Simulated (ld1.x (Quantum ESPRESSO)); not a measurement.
# A PAW potential for Nb, from input to tests

Aim: build the potential from the settings below, then test how well it stands in for the atom: other configurations, scattering, ghost states and the plane-wave cutoff that it needs.

Program: ld1.x (Quantum ESPRESSO) 7.5. Reference atom: PBE, scalar-relativistic, spherical and spin-unpolarised. All values are calculated.

## 1. The atom and the settings

The settings as typed:

| Item | Value |
| --- | --- |
| element | niobium (Nb, Z = 41) |
| type | PAW |
| frozen core | [Ar] 3d10 |
| valence charge | 13 |
| reference configuration | 4s2 4p6 4d4 5s1 5p0 |
| partial waves | 4s (bound): rcut 1.65, rcutus 2.00 bohr; 5s (bound): rcut 1.65, rcutus 2.00 bohr; 4p (bound): rcut 1.75, rcutus 2.10 bohr; 5p (bound, empty): rcut 1.75, rcutus 2.10 bohr; 4d (bound): rcut 1.95, rcutus 2.35 bohr; 4d channel at 3.75 Ry: rcut 1.95, rcutus 2.35 bohr |
| local potential | all-electron potential smoothed inside 1.50 bohr (lloc = -2) |
| core correction | a·sin(br)/r model core inside 1.70 bohr |
| augmentation charge | BESSEL, radius 1.65 bohr |

The nodes and maxima of the atom's own shells, from an earlier all-electron run, set the scale for the radii.

All-electron outer shells of the reference configuration (PBE, scalar-relativistic, ld1.x):

```
shell  level (eV)  outermost node (bohr)  outermost maximum (bohr)
   3p     -346.84                   0.17                      0.39
   3d     -196.29                      –                      0.33
   4s      -58.39                   0.53                      1.04
   4p      -34.52                   0.54                      1.12
   5s       -3.98                   1.41                      3.08
   4d       -3.04                   0.55                      1.49
   5p       -1.11                   1.63                      4.26
```

## 2. The generation run

Input file Nb.in:

```
 &input
   title='Nb', zed=41., rel=1, dft='PBE', iswitch=3,
   config='[Kr] 4d4 5s1 5p0',
   nld=3, rlderiv=2.55, eminld=-6.0, emaxld=5.0, deld=0.02
 /
 &inputp
   pseudotype=3, lpaw=.true., tm=.true., lloc=-2, rcloc=1.50,
   nlcc=.true., rcore=1.70,
   which_augfun='BESSEL', rmatch_augfun=1.65,
   file_pseudopw='Nb.UPF', file_wfcaegen='ae.wfc', file_wfcncgen='nc.wfc', file_beta='beta', file_chi='chi', file_wfcusgen='us.wfc'
 /
6
4S  1  0   2.00   0.00  1.65  2.00  0.0
5S  2  0   1.00   0.00  1.65  2.00  0.0
4P  2  1   6.00   0.00  1.75  2.10  0.0
5P  3  1   0.00   0.00  1.75  2.10  0.0
4D  3  2   4.00   0.00  1.95  2.35  0.0
4D  3  2   0.00   3.75  1.95  2.35  0.0
 &test
   configts(1)='4s2 4p6 4d4 5s1 5p0'
 /
```

Launch:

```bash
$ ld1.x < Nb.in > Nb.out
```

Output in Nb.out (without the banner and most projector matrices):

```text
     Program LD1 v.7.5
     --------------------------- All-electron run ----------------------------

     Nb
     scalar relativistic calculation

     atomic number is 41.00
     dft =PBE   lsd =0 sic =0 latt =0  beta=0.20 tr2=1.0E-14
     Exchange-correlation= PBE
                           (   1   4   3   4   0   0   0)
     mesh =1227 r(mesh) = 100.62774 a.u. xmin = -7.00 dx = 0.01250
     1 Ry =  13.60569312 eV, c = 137.03599908

     n l     nl                  e(Ry)          e(Ha)          e(eV)
     1 0     1S 1( 2.00)     -1382.4059      -691.2029    -18808.5898
     2 0     2S 1( 2.00)      -193.3636       -96.6818     -2630.8458
     2 1     2P 1( 6.00)      -172.6539       -86.3269     -2349.0758
     3 0     3S 1( 2.00)       -32.2625       -16.1312      -438.9531
     3 1     3P 1( 6.00)       -25.4924       -12.7462      -346.8419
     4 0     4S 1( 2.00)        -4.2918        -2.1459       -58.3934
     4 1     4P 1( 6.00)        -2.5372        -1.2686       -34.5207
     3 2     3D 1(10.00)       -14.4271        -7.2136      -196.2913
     4 2     4D 1( 4.00)        -0.2234        -0.1117        -3.0401
     5 0     5S 1( 1.00)        -0.2927        -0.1463        -3.9817
     5 1     5P 1( 0.00)        -0.0816        -0.0408        -1.1108

     final scf error:  2.6E-15 reached in  33 iterations

     Etot =   -7639.229153 Ry,   -3819.614576 Ha, -103937.007546 eV

     Ekin =    7865.606760 Ry,    3932.803380 Ha,  107017.031802 eV
     Encl =  -18404.451792 Ry,   -9202.225896 Ha, -250405.323176 eV
     Eh   =    3136.952470 Ry,    1568.476235 Ha,   42680.412646 eV
     Exc  =    -237.336591 Ry,    -118.668295 Ha,   -3229.128818 eV

     normalization and overlap integrals

     s(1S/1S) =  1.000000  <r> =   0.0361  <r2> =    0.0018  r(max) =   0.0235
     s(2S/2S) =  1.000000  <r> =   0.1580  <r2> =    0.0294  r(max) =   0.1335
     s(2P/2P) =  1.000000  <r> =   0.1377  <r2> =    0.0232  r(max) =   0.1066
     s(3S/3S) =  1.000000  <r> =   0.4432  <r2> =    0.2251  r(max) =   0.3961
     s(3P/3P) =  1.000000  <r> =   0.4458  <r2> =    0.2314  r(max) =   0.3912
     s(4S/4S) =  1.000000  <r> =   1.1592  <r2> =    1.5246  r(max) =   1.0371
     s(4P/4P) =  1.000000  <r> =   1.3033  <r2> =    1.9519  r(max) =   1.1179
     s(3D/3D) =  1.000000  <r> =   0.4330  <r2> =    0.2261  r(max) =   0.3325
     s(4D/4D) =  1.000000  <r> =   2.2153  <r2> =    6.2771  r(max) =   1.4902
     s(5S/5S) =  1.000000  <r> =   3.7295  <r2> =   16.0135  r(max) =   3.0769
     s(5P/5P) =  1.000000  <r> =   5.4740  <r2> =   35.3447  r(max) =   4.2585

     ------------------------ End of All-electron run ------------------------

     --------------------- Generating PAW atomic setup --------------------

      Generating local potential from pseudized AE potential:
      Matching radius rcloc =   1.5000
      Enforcing V''(0)=0 (lloc=-2)

      Local pseudo, rcloc= 1.509 Estimated cut-off energy=    13.85 Ry

      Computing core charge for nlcc:

       r > 1.71 : true rho core
       r < 1.71 : rho core = a sin(br)/r    a=   0.02  b=   1.71

      Integrated core pseudo-charge :   0.02
      Wfc-us  4S rcutus= 1.987  Estimated cut-off energy=    14.10 Ry
      Wfc-us  5S rcutus= 1.987  Estimated cut-off energy=    28.72 Ry
      Wfc-us  4P rcutus= 2.088  Estimated cut-off energy=    19.52 Ry
      Wfc-us  5P rcutus= 2.088  Estimated cut-off energy=    36.15 Ry
      Wfc-us  4D rcutus= 2.367  Estimated cut-off energy=    20.51 Ry
      Wfc-us  4D rcutus= 2.367  Estimated cut-off energy=    19.41 Ry

     Required augmentation: BESSEL   radius:    1.650000
     Suggested rho cutoff for augmentation:  35.70 Ry

     Estimated PAW energy = -333.522171 Ryd

     The PAW screened D coefficients
     3.51211     2.40325     0.00000     0.00000     0.00000     0.00000
     2.40325     1.06687     0.00000     0.00000     0.00000     0.00000
     0.00000     0.00000    -0.40205     0.33730     0.00000     0.00000
     0.00000     0.00000     0.33730     0.04426     0.00000     0.00000
     0.00000     0.00000     0.00000     0.00000    -0.17659     0.03913
     0.00000     0.00000     0.00000     0.00000     0.03913     0.58382

     The PAW descreened D coefficients (US)
     1.57331     0.12948     0.00000     0.00000     0.00000     0.00000
     0.12948    -0.38258     0.00000     0.00000     0.00000     0.00000
     0.00000     0.00000     1.52006    -0.38183     0.00000     0.00000
     0.00000     0.00000    -0.38183    -0.49222     0.00000     0.00000
     0.00000     0.00000     0.00000     0.00000     1.49025     2.02114
     0.00000     0.00000     0.00000     0.00000     2.02114     1.87344

     ------------------- End of pseudopotential generation -------------------

     [... the all-electron block is printed once more ...]


     Computing logarithmic derivative in   2.53501
     Computing logarithmic derivative in   2.53501
     Computing the partial wave expansion
     R is outside the sphere for l=    0 j= 0.00
     R is outside the sphere for l=    0 j= 0.00
     R is outside the sphere for l=    1 j= 0.00
     R is outside the sphere for l=    1 j= 0.00
     R is outside the sphere for l=    2 j= 0.00
     R is outside the sphere for l=    2 j= 0.00

     ---------------------- Testing the pseudopotential ----------------------

     Nb
     scalar relativistic calculation

     atomic number is 41.00   valence charge is 13.00
     dft = SLA  PW   PBX  PBC   lsd =0 sic =0 latt =0  beta=0.20 tr2=1.0E-14
     mesh =1227 r(mesh) = 100.62774 xmin = -7.00 dx = 0.01250

     n l     nl             e AE (Ry)        e PS (Ry)    De AE-PS (Ry)
     1 0     4S   1( 2.00)       -4.29183       -4.29182       -0.00001
     2 1     4P   1( 6.00)       -2.53723       -2.53721       -0.00002
     3 2     4D   1( 4.00)       -0.22345       -0.22344       -0.00001
     2 0     5S   1( 1.00)       -0.29265       -0.29265        0.00000
     3 1     5P   1( 0.00)       -0.08164       -0.08164       -0.00000

     eps = 3.1E-16  iter =  6

     Etot =   -7639.229153 Ry,   -3819.614576 Ha, -103937.007546 eV
     Etotps =  -333.522160 Ry,    -166.761080 Ha,   -4537.800155 eV

     Ekin =     162.609116 Ry,      81.304558 Ha,    2212.409727 eV
     Encl =    -351.579816 Ry,    -175.789908 Ha,   -4783.487081 eV
     Ehrt =      92.785198 Ry,      46.392599 Ha,    1262.406935 eV
     Ecxc =    -237.336658 Ry,    -118.668329 Ha,   -3229.129737 eV
     (Ecc =      -0.003875 Ry,      -0.001938 Ha,      -0.052723 eV)

     ---------------------- End of pseudopotential test ----------------------
```

Run time: 4.8 s. Hardware: 1 thread of AMD EPYC 7R43, shared host. This counts the later configuration tests of the new file too.

Partial waves on a coarse radial grid (AE all-electron, PS pseudo):

```
r (bohr)    5s AE    5s PS
   0.118   0.1012   0.1774
   0.235  -0.0916   0.3367
   0.353  -0.1576   0.4659
   0.470  -0.0572   0.5525
   0.588   0.0864   0.5924
   0.705   0.1975   0.5854
   0.822   0.2544   0.5370
   0.940   0.2594   0.4553
   1.058   0.2234   0.3517
   1.175   0.1605   0.2385
   1.292   0.0822   0.1244
   1.410  -0.0031   0.0158
   1.528  -0.0885  -0.0824
   1.645  -0.1689  -0.1682
   1.763  -0.2434  -0.2438
   1.880  -0.3095  -0.3096
   1.998  -0.3676  -0.3676
   2.115  -0.4171  -0.4171
   2.232  -0.4585  -0.4585
   2.350  -0.4928  -0.4928
   2.468  -0.5203  -0.5203
   2.585  -0.5414  -0.5414
   2.702  -0.5570  -0.5570
   2.820  -0.5678  -0.5678
   2.938  -0.5741  -0.5741
   3.055  -0.5766  -0.5766
```

## 3. Testing the new file in other configurations

Input file Nb.test.in:

```
 &input
   title='Nb', zed=41., rel=1, dft='PBE', iswitch=2,
   config='[Kr] 4d4 5s1 5p0'
 /
 &test
   file_pseudo='Nb.UPF', nconf=8,
   configts(1)='4s2 4p6 4d4 5s1 5p0',
   configts(2)='4s2 4p6 4d4 5s0 5p0',
   configts(3)='4s2 4p6 4d3 5s0 5p0',
   configts(4)='4s2 4p6 4d2 5s0 5p0',
   configts(5)='4s1 4p6 4d4 5s1 5p0',
   configts(6)='4s2 4p6 4d5 5s0 5p0',
   configts(7)='4s2 4p6 4d3 5s2 5p0',
   configts(8)='4s2 4p5 4d4 5s1 5p0'
 /
```

Launch:

```bash
$ ld1.x < Nb.test.in > Nb.test.out
```

Nb.test.out, the pseudopotential blocks:

```text
     ---------------------- Testing the pseudopotential ----------------------

     Nb
     scalar relativistic calculation

     atomic number is 41.00   valence charge is 13.00
     dft =SLA  PW   PBX  PBC   lsd =0 sic =0 latt =0  beta=0.20 tr2=1.0E-14
     mesh =1227 r(mesh) = 100.62774 xmin = -7.00 dx = 0.01250

     n l     nl             e AE (Ry)        e PS (Ry)    De AE-PS (Ry)
     1 0     4S   1( 2.00)       -4.29183       -4.29182       -0.00001
     2 1     4P   1( 6.00)       -2.53723       -2.53721       -0.00002
     3 2     4D   1( 4.00)       -0.22345       -0.22344       -0.00001
     2 0     5S   1( 1.00)       -0.29265       -0.29265        0.00000
     3 1     5P   1( 0.00)       -0.08164       -0.08164       -0.00000

     eps = 3.2E-16  iter =  6

     Etot =   -7639.229153 Ry,   -3819.614576 Ha, -103937.007546 eV
     Etotps =  -333.522160 Ry,    -166.761080 Ha,   -4537.800155 eV

     Ekin =     162.609116 Ry,      81.304558 Ha,    2212.409727 eV
     Encl =    -351.579816 Ry,    -175.789908 Ha,   -4783.487081 eV
     Ehrt =      92.785198 Ry,      46.392599 Ha,    1262.406935 eV
     Ecxc =    -237.336658 Ry,    -118.668329 Ha,   -3229.129737 eV
     (Ecc =      -0.003875 Ry,      -0.001938 Ha,      -0.052723 eV)

     ---------------------- End of pseudopotential test ----------------------

     ---------------------- Testing the pseudopotential ----------------------

     Nb
     [...]
     n l     nl             e AE (Ry)        e PS (Ry)    De AE-PS (Ry)
     1 0     4S   1( 2.00)       -4.76327       -4.76344        0.00017
     2 1     4P   1( 6.00)       -3.01133       -3.01166        0.00033
     3 2     4D   1( 4.00)       -0.68415       -0.68411       -0.00004
     2 0     5S   1( 0.00)       -0.69244       -0.69220       -0.00023
     3 1     5P   1( 0.00)       -0.42277       -0.42274       -0.00003

     eps = 6.9E-15  iter = 12

     Etot =   -7638.741336 Ry,   -3819.370668 Ha, -103930.370459 eV
     Etotps =  -333.034355 Ry,    -166.517177 Ha,   -4531.163228 eV
     dEtot_ae =       0.487817 Ry
     dEtot_ps =       0.487805 Ry,   Delta E=       0.000012 Ry

     [...]
     ---------------------- End of pseudopotential test ----------------------

     ---------------------- Testing the pseudopotential ----------------------

     Nb
     [...]
     n l     nl             e AE (Ry)        e PS (Ry)    De AE-PS (Ry)
     1 0     4S   1( 2.00)       -5.57804       -5.57715       -0.00089
     2 1     4P   1( 6.00)       -3.81260       -3.81198       -0.00062
     3 2     4D   1( 3.00)       -1.40379       -1.40333       -0.00046
     2 0     5S   1( 0.00)       -1.24362       -1.24345       -0.00017
     3 1     5P   1( 0.00)       -0.89815       -0.89781       -0.00034

     eps = 4.7E-15  iter = 15

     Etot =   -7637.709395 Ry,   -3818.854697 Ha, -103916.330190 eV
     Etotps =  -332.002700 Ry,    -166.001350 Ha,   -4517.126849 eV
     dEtot_ae =       1.519758 Ry
     dEtot_ps =       1.519460 Ry,   Delta E=       0.000298 Ry

     [...]
     ---------------------- End of pseudopotential test ----------------------

     ---------------------- Testing the pseudopotential ----------------------

     Nb
     [...]
     n l     nl             e AE (Ry)        e PS (Ry)    De AE-PS (Ry)
     1 0     4S   1( 2.00)       -6.53694       -6.53494       -0.00200
     2 1     4P   1( 6.00)       -4.75007       -4.74837       -0.00170
     3 2     4D   1( 2.00)       -2.24874       -2.24811       -0.00063
     2 0     5S   1( 0.00)       -1.87832       -1.87943        0.00111
     3 1     5P   1( 0.00)       -1.46106       -1.45969       -0.00137

     eps = 9.0E-15  iter = 15

     Etot =   -7635.892190 Ry,   -3817.946095 Ha, -103891.605858 eV
     Etotps =  -330.186061 Ry,    -165.093030 Ha,   -4492.410219 eV
     dEtot_ae =       3.336963 Ry
     dEtot_ps =       3.336099 Ry,   Delta E=       0.000864 Ry

     [...]
     ---------------------- End of pseudopotential test ----------------------

     ---------------------- Testing the pseudopotential ----------------------

     Nb
     [...]
     n l     nl             e AE (Ry)        e PS (Ry)    De AE-PS (Ry)
     1 0     4S   1( 1.00)       -5.16001       -5.15470       -0.00531  !
     2 1     4P   1( 6.00)       -3.37367       -3.36947       -0.00420
     3 2     4D   1( 4.00)       -0.92704       -0.92524       -0.00180
     2 0     5S   1( 1.00)       -0.79143       -0.79170        0.00027
     3 1     5P   1( 0.00)       -0.48750       -0.48718       -0.00032

     eps = 7.6E-15  iter = 19

     Etot =   -7634.524277 Ry,   -3817.262138 Ha, -103872.994449 eV
     Etotps =  -328.818372 Ry,    -164.409186 Ha,   -4473.801857 eV
     dEtot_ae =       4.704876 Ry
     dEtot_ps =       4.703788 Ry,   Delta E=       0.001088 Ry

     [...]
     ---------------------- End of pseudopotential test ----------------------

     ---------------------- Testing the pseudopotential ----------------------

     Nb
     [...]
     n l     nl             e AE (Ry)        e PS (Ry)    De AE-PS (Ry)
     1 0     4S   1( 2.00)       -4.15974       -4.16034        0.00060
     2 1     4P   1( 6.00)       -2.41238       -2.41304        0.00065
     3 2     4D   1( 5.00)       -0.14045       -0.14054        0.00008
     2 0     5S   1( 0.00)       -0.25480       -0.25459       -0.00021
     3 1     5P   1( 0.00)       -0.06511       -0.06506       -0.00005

     eps = 8.7E-15  iter = 15

     Etot =   -7639.135845 Ry,   -3819.567922 Ha, -103935.738028 eV
     Etotps =  -333.428887 Ry,    -166.714443 Ha,   -4536.531110 eV
     dEtot_ae =       0.093308 Ry
     dEtot_ps =       0.093273 Ry,   Delta E=       0.000035 Ry

     [...]
     ---------------------- End of pseudopotential test ----------------------

     ---------------------- Testing the pseudopotential ----------------------

     Nb
     [...]
     n l     nl             e AE (Ry)        e PS (Ry)    De AE-PS (Ry)
     1 0     4S   1( 2.00)       -4.47089       -4.46973       -0.00117
     2 1     4P   1( 6.00)       -2.70592       -2.70447       -0.00145
     3 2     4D   1( 3.00)       -0.34067       -0.34011       -0.00056
     2 0     5S   1( 2.00)       -0.34423       -0.34443        0.00020
     3 1     5P   1( 0.00)       -0.10730       -0.10718       -0.00012

     eps = 3.1E-15  iter = 15

     Etot =   -7639.267089 Ry,   -3819.633544 Ha, -103937.523696 eV
     Etotps =  -333.560572 Ry,    -166.780286 Ha,   -4538.322781 eV
     dEtot_ae =      -0.037936 Ry
     dEtot_ps =      -0.038412 Ry,   Delta E=       0.000476 Ry

     [...]
     ---------------------- End of pseudopotential test ----------------------

     ---------------------- Testing the pseudopotential ----------------------

     Nb
     [...]
     n l     nl             e AE (Ry)        e PS (Ry)    De AE-PS (Ry)
     1 0     4S   1( 2.00)       -5.12540       -5.12174       -0.00366
     2 1     4P   1( 5.00)       -3.34492       -3.34170       -0.00322
     3 2     4D   1( 4.00)       -0.91365       -0.91235       -0.00130
     2 0     5S   1( 1.00)       -0.79171       -0.79204        0.00033
     3 1     5P   1( 0.00)       -0.48826       -0.48803       -0.00023

     eps = 5.4E-15  iter = 16

     Etot =   -7636.307646 Ry,   -3818.153823 Ha, -103897.258425 eV
     Etotps =  -330.600968 Ry,    -165.300484 Ha,   -4498.055313 eV
     dEtot_ae =       2.921506 Ry
     dEtot_ps =       2.921192 Ry,   Delta E=       0.000314 Ry

     [...]
     ---------------------- End of pseudopotential test ----------------------
```

Excitation and ionisation energies from 4s2 4p6 4d4 5s1 5p0, with the error of the potential.

| valence configuration | charge | ΔE all-electron (eV) | error AE − PS (meV) |
| --- | --- | --- | --- |
| 4s2 4p6 4d4 5s0 5p0 | +1 | 6.637 | +0.2 |
| 4s2 4p6 4d3 5s0 5p0 | +2 | 20.677 | +4.1 |
| 4s2 4p6 4d2 5s0 5p0 | +3 | 45.402 | +12 |
| 4s1 4p6 4d4 5s1 5p0 | +1 | 64.013 | +15 |
| 4s2 4p6 4d5 5s0 5p0 | 0 | 1.270 | +0.5 |
| 4s2 4p6 4d3 5s2 5p0 | 0 | -0.516 | +6.5 |
| 4s2 4p5 4d4 5s1 5p0 | +1 | 39.749 | +4.3 |

## 4. Scattering by logarithmic derivatives

Taken from the files of the generation run. The phase is arctan(r·u′/u) with u = r·R, unwrapped, with energies in Ry. A pole is an energy at which the radial function vanishes at the test radius. The pseudo phase is shifted by a multiple of π to meet the all-electron one at the reference energy. Levels narrower than the energy grid can be missing from the poles. Left out: p, where the overlap operator is not positive , so their phases aren't trusted. The last column is the largest difference on the grid between −1 and +1 Ry.

```tsv
channel	radius (bohr)	reference (Ry)	poles AE	poles PS	window around the reference with phases within 0.05 rad (Ry)	largest difference near zero (rad)
s	2.54	-0.29	-4.22, 3.46	-4.22, 3.27	below 4.6	0.004
d	2.54	-0.22	0.51	0.50	the whole range	0.003
```

Phases (rad) along the scan:

```
E (Ry)    s AE    s PS    d AE    d PS
 -6.00   1.383   1.383   1.408   1.407
 -5.48   1.366   1.366   1.400   1.399
 -4.96   1.333   1.333   1.390   1.389
 -4.44   1.030   1.029   1.379   1.378
 -3.92  -1.722  -1.722   1.366   1.365
 -3.40  -1.777  -1.777   1.349   1.348
 -2.88  -1.812  -1.813   1.327   1.325
 -2.36  -1.851  -1.852   1.295   1.294
 -1.84  -1.903  -1.903   1.246   1.244
 -1.32  -1.982  -1.982   1.154   1.151
 -0.80  -2.122  -2.122   0.888   0.885
 -0.28  -2.434  -2.434  -0.603  -0.603
  0.24  -3.213  -3.214  -1.454  -1.455
  0.76  -4.035  -4.039  -1.641  -1.643
  1.28  -4.373  -4.378  -1.746  -1.749
  1.80  -4.523  -4.529  -1.850  -1.855
  2.32  -4.607  -4.615  -2.005  -2.010
  2.84  -4.663  -4.674  -2.341  -2.349
  3.36  -4.705  -4.720  -3.245  -3.248
  3.88  -4.740  -4.763  -4.082  -4.082
  4.40  -4.772  -4.812  -4.382  -4.384
  4.92  -4.804  -4.880  -4.514  -4.518
```

## 5. Cutoff and ghost test in a Bessel basis

A separate test, outside the generator: the pseudo-atom's Hamiltonian at the reference potential is diagonalised in spherical Bessel functions j_l(qr) that vanish at 20 bohr, with q² up to the cutoff.

No cutoffs are read. The overlap operator is not positive in p (lowest eigenvalue -0.132), so the test is not defined there. The ghost test is not conclusive.

## 6. What came out

```
                                                quantity                             value
                                                 cutoffs                    not determined
                                            bound ghosts                    not determined
                            largest test error (AE − PS)  +15 meV, for 4s1 4p6 4d4 5s1 5p0
largest phase difference near zero energy, channels read                         0.004 rad
         lowest eigenvalue of the overlap (Bessel basis)                        -0.132 (p)
```

What this shows: The overlap operator is not positive definite in p, so a plane-wave run would break down once the basis is large enough. The worst unpolarised test, 4s1 4p6 4d4 5s1 5p0, is off by 15 meV on 64.0 eV; by total energies transferability rates as good. No cutoffs are read. Ghosts could not be judged. Near zero energy the phases of the channels with partial waves that could be evaluated agree within 0.004 rad. All of this concerns the isolated atom, not yet a solid.
